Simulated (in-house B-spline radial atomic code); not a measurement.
**Og⁷²⁺: ionisation energy by several methods**

Wanted: one ionisation energy, Og⁷²⁺ to configuration [Kr] 4d9, up the ladder of functionals.

Method: Dirac-Coulomb, several functionals; spherical all-electron atom at the radial basis limit. Code: in-house B-spline radial atomic code version 1.

### Step 1. Starting point

```
element       : oganesson (Z = 118)
charge        : +72
electrons     : 46
configuration : [Kr] 4d10
nucleus       : Fermi, rms radius 6.135 fm
```

Outer shells as boxes (Hund's rule):

[Kr] 4d10
```
[Kr] core
4d [↑↓][↑↓][↑↓][↑↓][↑↓]
```

The configuration is taken from the isoelectronic series, and need not be the lowest at this charge.

### Step 2. LDA (VWN5)

Input settings:

```ini
Z = 118
electrons = 46.0
configuration = [Kr] 4d10
hamiltonian = dirac
method = lda,vwn
spin_polarised = False
nucleus = fermi
rms_radius = 6.1351936736526005
mass_number = 295
atomic_mass = 295.216178
speed_of_light = 137.035999084
```

Main fields of the result record, rounded:

```text
status: converged
scf [iteration, energy, orbital gradient]:
  - [1, -50149.1205521, 18.3]
  - [2, -50331.0059825, 1.97]
  - [3, -50335.4532726, 0.808]
  - [4, -50336.2187958, 0.336]
  - [5, -50336.3711085, 0.0572]
  - [6, -50336.3760507, 0.000348]
  - [7, -50336.3760509, 6.47e-06]
  - [8, -50336.3760509, 1.56e-07]
energy [hartree]: {"total": -50336.3760509, "kinetic": 79014.4895683, "nuclear": -137478.207657, "coulomb": 8693.80321212, "xc": -566.461174668}
breit [hartree]: {"gaunt": 105.9955, "retardation": -10.23656, "frequency_dependence": -3.168017}
qed [hartree]: {"uehling": -46.74771, "wichmann_kroll": 3.018778}
recoil [hartree]: 0.04271825
orbitals [hartree, bohr; first row names the columns]:
  - ["name", "occ", "eps", "<r>", "<r^2>", "<1/r>", "r_max", "density_at_nucleus", "small_component", "breit_shift", "hyperfine_A/g_I (MHz)"]
  - ["1s1/2", 2.0, -8299.4092, 0.0088328, 0.00011595, 214.63, 0.0045128, 17731000.0, 0.23584, 47.505, 2023000000.0]
  - ["2s1/2", 2.0, -1861.676, 0.036138, 0.0016259, 58.849, 0.031077, 4098900.0, 0.059176, 7.4207, 426460000.0]
  - ["2p1/2", 2.0, -1829.9007, 0.027381, 0.0010073, 60.784, 0.01922, 1101600.0, 0.060497, 12.079, 189680000.0]
  - ["2p3/2", 4.0, -1287.17, 0.041931, 0.0021516, 30.645, 0.032458, "-", 0.043459, 5.8382, 3783800.0]
  - ["3s1/2", 2.0, -620.75276, 0.096215, 0.010778, 20.372, 0.090277, 1034200.0, 0.021114, 1.8876, 106300000.0]
  - ["3p1/2", 2.0, -603.3685, 0.088124, 0.0092481, 20.712, 0.081231, 310990.0, 0.021346, 2.8422, 49892000.0]
  - ["3p3/2", 4.0, -468.55846, 0.11315, 0.014939, 12.749, 0.10622, "-", 0.016452, 1.4249, 1027200.0]
  - ["3d3/2", 4.0, -439.69349, 0.096131, 0.010838, 12.602, 0.079831, "-", 0.016246, 1.259, 546800.0]
  - ["3d5/2", 6.0, -418.19435, 0.10264, 0.012226, 11.575, 0.085689, "-", 0.015308, 0.94192, 186500.0]
  - ["4s1/2", 2.0, -280.61373, 0.19802, 0.044515, 9.1178, 0.19527, 341430.0, 0.0092937, 0.63619, 35145000.0]
  - ["4p1/2", 2.0, -272.11337, 0.19187, 0.042202, 9.161, 0.18846, 104460.0, 0.0092842, 0.92349, 16479000.0]
  - ["4p3/2", 4.0, -227.18663, 0.23012, 0.060261, 6.3964, 0.22886, "-", 0.0075388, 0.45651, 359380.0]
  - ["4d3/2", 4.0, -213.85382, 0.21767, 0.054542, 6.2633, 0.21303, "-", 0.007322, 0.39648, 188320.0]
  - ["4d5/2", 6.0, -206.50577, 0.22675, 0.058981, 5.8845, 0.22245, "-", 0.0069902, 0.29647, 64734.0]
sum_r [bohr^k]: {"-1": 1166.64, "1": 6.065601, "2": 1.217152}
density_at_nucleus [bohr^-3]: 49446390.0
radius_at_0.001 [bohr]: 0.6636
radius_enclosing [bohr]: {"0.5": 0.1059, "0.9": 0.265, "0.99": 0.3781}
slater [hartree]:
  F0(4p1/2,4p1/2): 4.6868
  F0(4p1/2,4p3/2): 4.2134
  G2(4p1/2,4p3/2): 1.7126
  F0(4p1/2,4d3/2): 4.3622
  G1(4p1/2,4d3/2): 2.664
  F0(4p1/2,4d5/2): 4.2531
  G3(4p1/2,4d5/2): 1.552
  F0(4p3/2,4p3/2): 3.8953
  F2(4p3/2,4p3/2): 1.9872
  F0(4p3/2,4d3/2): 3.9938
  F2(4p3/2,4d3/2): 1.9866
  G1(4p3/2,4d3/2): 2.3478
  G3(4p3/2,4d3/2): 1.5231
  F0(4p3/2,4d5/2): 3.917
  F2(4p3/2,4d5/2): 1.9692
  G1(4p3/2,4d5/2): 2.4075
  G3(4p3/2,4d5/2): 1.5506
  F0(4d3/2,4d3/2): 4.1233
  F2(4d3/2,4d3/2): 2.0582
  F0(4d3/2,4d5/2): 4.0353
  F2(4d3/2,4d5/2): 2.0176
  G2(4d3/2,4d5/2): 1.9803
  G4(4d3/2,4d5/2): 1.3503
  F0(4d5/2,4d5/2): 3.9553
  F2(4d5/2,4d5/2): 1.9908
  F4(4d5/2,4d5/2): 1.3557
ionisation_energy [hartree]: 211.348879
```

Run time: 0.74 s. Hardware: 1 thread, shared host.

The run also solves the next ion with the same method; the record keeps the difference, ionisation_energy. radius_at_0.001 is where the density falls to 0.001 electrons per bohr³.

Radial density 4πr²n(r) and radial functions P(r) = rR(r):

```tsv
r (bohr)	4πr²n	4p3/2	4d5/2
0.000857	92.14	0.0139	0.0001
0.00123	125.2	0.0261	0.0002
0.00176	162.1	0.0482	0.0006
0.00253	198.5	0.0884	0.0017
0.00362	224.3	0.1577	0.0045
0.00519	229.8	0.2738	0.0120
0.00745	212.1	0.4551	0.0311
0.0107	188.7	0.7066	0.0776
0.0153	192.5	0.9818	0.1819
0.0219	227.7	1.1429	0.3958
0.0315	237.3	0.9183	0.7760
0.0451	204.4	0.0759	1.2701
0.0647	220.6	-1.1222	1.5697
0.0927	219.5	-1.4975	1.0465
0.133	121.4	0.0201	-0.5943
0.191	117.0	2.1294	-2.2091
0.273	72.95	2.1791	-2.0813
0.392	8.536	0.7684	-0.7838
0.562	0.1089	0.0808	-0.0968
0.805	6.668e-05	0.0017	-0.0026
```

Clear maxima of the radial density (full grid of the record): 0.0043, 0.026, 0.077, 0.19 bohr.

### Step 3. BP86

The settings differ from step 2 so:

```diff
@@ -4,3 +4,3 @@
 hamiltonian = dirac
-method = lda,vwn
+method = b88,p86
 spin_polarised = False
```

Main fields:

```text
status: converged
scf [iteration, energy, orbital gradient]:
  - [1, -50180.7631062, 18.3]
  - [2, -50363.3671634, 1.96]
  - [3, -50367.6998405, 0.805]
  - [4, -50368.4498367, 0.334]
  - [5, -50368.6003675, 0.0562]
  - [6, -50368.6050916, 0.000349]
  - [7, -50368.6050918, 6.28e-06]
  - [8, -50368.6050918, 2.55e-07]
energy [hartree]: {"total": -50368.6050918, "kinetic": 79117.5400069, "nuclear": -137583.422935, "coulomb": 8696.25369744, "xc": -598.97586163}
breit [hartree]: {"gaunt": 106.0984, "retardation": -10.24168, "frequency_dependence": -3.170978}
qed [hartree]: {"uehling": -46.87974, "wichmann_kroll": 3.024868}
recoil [hartree]: 0.04272861
orbitals [hartree, bohr; first row names the columns]:
  - ["name", "occ", "eps", "<r>"]
  - ["1s1/2", 2.0, -8305.9412, 0.0088259]
  - ["2s1/2", 2.0, -1863.038, 0.036114]
  - ["2p1/2", 2.0, -1830.9142, 0.027364]
  - ["2p3/2", 4.0, -1287.4066, 0.041923]
  - ["3s1/2", 2.0, -621.14869, 0.096147]
  - ["3p1/2", 2.0, -603.65043, 0.088079]
  - ["3p3/2", 4.0, -468.61402, 0.11311]
  - ["3d3/2", 4.0, -439.73533, 0.096106]
  - ["3d5/2", 6.0, -418.22363, 0.10262]
  - ["4s1/2", 2.0, -280.77704, 0.198]
  - ["4p1/2", 2.0, -272.20176, 0.1919]
  - ["4p3/2", 4.0, -227.29825, 0.23001]
  - ["4d3/2", 4.0, -213.90596, 0.21767]
  - ["4d5/2", 6.0, -206.56678, 0.22671]
sum_r [bohr^k]: {"-1": 1167.54, "1": 6.064026, "2": 1.216433}
ionisation_energy [hartree]: 211.404964
```

It took 0.95 s on 1 thread, shared host.

### Step 4. Results

| method | rung | total energy (hartree) | ΔSCF (eV) | −ε highest (eV) |
| --- | --- | --- | --- | --- |
| LDA (VWN5) | LDA | -50336.3761 | 5751.10 | 5619.31 (4d5/2) |
| BP86 | GGA | -50368.6051 | 5752.62 | 5620.97 (4d5/2) |

For the ionisation energy the methods span 1.53 eV, from LDA (VWN5) (5751.10 eV) to BP86 (5752.62 eV), which is 0.027 % of the mean. No tabulated value is at hand. Relativistic terms that a run leaves out are large in so heavy an atom.

Members of this set that are not shown: 2 used exact exchange with fractional occupations of an open shell, which is unsound here.

Cost against accuracy (CPU time on one thread of a shared host; * marks runs that also wrote radial tables):

| method | CPU time |
| --- | --- |
| LDA (VWN5)* | 0.74 s |
| BP86 | 0.95 s |
